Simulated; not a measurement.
**TaAl4: a trial structure relaxed**

Where does this trial cell of TaAl4 go when cell and atoms are let free?

Method: DFT PBE, scalar-relativistic, plane waves, PAW.

## Step 1: The system as given

It takes space group I-43m (No. 217, cubic). The conventional cell has a = 5.886 Å, b = 5.886 Å, c = 5.886 Å, α = 90.00°, β = 90.00°, γ = 90.00°. Around Ta (site symmetry -43m) lie 4 Al at 1.75 Å. Around Al (site symmetry 3m) lie 1 Ta at 1.75 Å.

Coordinates:

```cif
data_structure
_symmetry_space_group_name_H-M 'P 1'
_symmetry_Int_Tables_number 1
_cell_length_a 5.0975
_cell_length_b 5.0975
_cell_length_c 5.0975
_cell_angle_alpha 109.471
_cell_angle_beta 109.471
_cell_angle_gamma 109.471
_cell_volume 101.96
loop_
_atom_site_label
_atom_site_type_symbol
_atom_site_fract_x
_atom_site_fract_y
_atom_site_fract_z
_atom_site_occupancy
Ta1 Ta 0.00000 0.00000 0.00000 1
Al1 Al 0.34400 0.34400 0.34400 1
Al2 Al 0.65600 0.00000 0.00000 1
Al3 Al 0.00000 0.00000 0.65600 1
Al4 Al 0.00000 0.65600 0.00000 1
```

Recipe of the guess: species swapped into a database cell of SiF4 (I-43m, No. 217), with Ta on the Si sites and Al on the F sites. Its size is a rough estimate.

## Step 2: The guess as it stands, on a coarse mesh

input.yaml

```yaml
crystal:
  lattice:
    - [-2.94302411, 2.94302411, 2.94302411]
    - [2.94302411, -2.94302411, 2.94302411]
    - [2.94302411, 2.94302411, -2.94302411]
  atoms:
    - { symbol: Ta, position: [0.0, 0.0, 0.0] }
    - { symbol: Al, position: [0.34400001, 0.34400001, 0.34400001] }
    - { symbol: Al, position: [0.65599999, 0.0, 0.0] }
    - { symbol: Al, position: [0.0, 0.0, 0.65599999] }
    - { symbol: Al, position: [0.0, 0.65599999, 0.0] }
basis:
  ecutwfc: 420
kpoints:
  mp_grid: { grid: [4, 4, 4] }
hamiltonian:
  xc: pbe
scf:
  occupations: { method: gaussian, width: 0.1 }
  lower_state_search: "off"
output:
  forces: true
  stress: true
  eigenvalues: true
```

Launch:

```sh
$ dft run input.yaml --threads 1 --pin off --max-ram 2560MiB --backend cpu --events-out ev --progress --plain --runs-dir out
```

Log, shortened:

```text
Warning: RAYON_NUM_THREADS=1 ignored (pool sized by the plan → 1); use --threads N
[...]
Pseudopotentials: kind: paw
Pseudopotential: Ta, paw, valence charge 13, recommended cutoff 420 eV (normal), Ta.paw
Pseudopotential: Al, paw, valence charge 3, recommended cutoff 420 eV (normal), Al.paw
Functional definition: PBE
[...]
Crystal: 5 atoms, lattice volume = 101.963 Å³
Basis set: ecut = 420 eV, 1985 PW (Γ), exchange–correlation on 72×72×72 points (8 copies of the dense FFT grid, shifted against one another)
Bands: 18, of which v1, the nominal top of the filled ones, is band 13 counted from 1 (12 counted from 0)
Symmetry: 24 space group operations
Space group: I-43m (ITA 217), of the structure as read, at distance tolerance 4.7e-5 Å
[...]
Fermi energy:    6.646234 eV
[...]
--- Forces (eV/Å), atoms counted from 1 ---
  atom   1  Ta     0.00000000     0.00000000     0.00000000
  atom   2  Al    13.58816872    13.58816872    13.58816872
  atom   3  Al    13.58816872   -13.58816872   -13.58816872
  atom   4  Al   -13.58816872   -13.58816872    13.58816872
  atom   5  Al   -13.58816872    13.58816872   -13.58816872
[...]
--- Stress (GPa, compression-positive) ---
       78.428811       0.000000      -0.000000
       -0.000000      78.428811      -0.000000
       -0.000000      -0.000000      78.428811
  P = ⅓ Tr σ = 78.4288 GPa (784.288 kbar)
--- Band table (eV; the first three rows and the last of 8) ---
  k-point 0: bands = ["-59.0497", "-26.6048", "-26.6048", "-26.6048", "-1.0927", "4.0859", "4.0859", "4.0859", "4.5867", "4.5867", "7.3686", "7.3686", "7.3686", "7.9784", "7.9784", "7.9784", "9.9259", "10.5299"]
[...]
```

Wall time 1.7 s (1 thread of Intel Xeon at 2.70GHz, shared host); peak memory 0.33 GiB.

From the probe: pressure 78.4 GPa, largest force 23.54 eV/Å, gap on this mesh none (metal). A cheap, loose relaxation comes first.

(Part 1 of 3 ends here.)
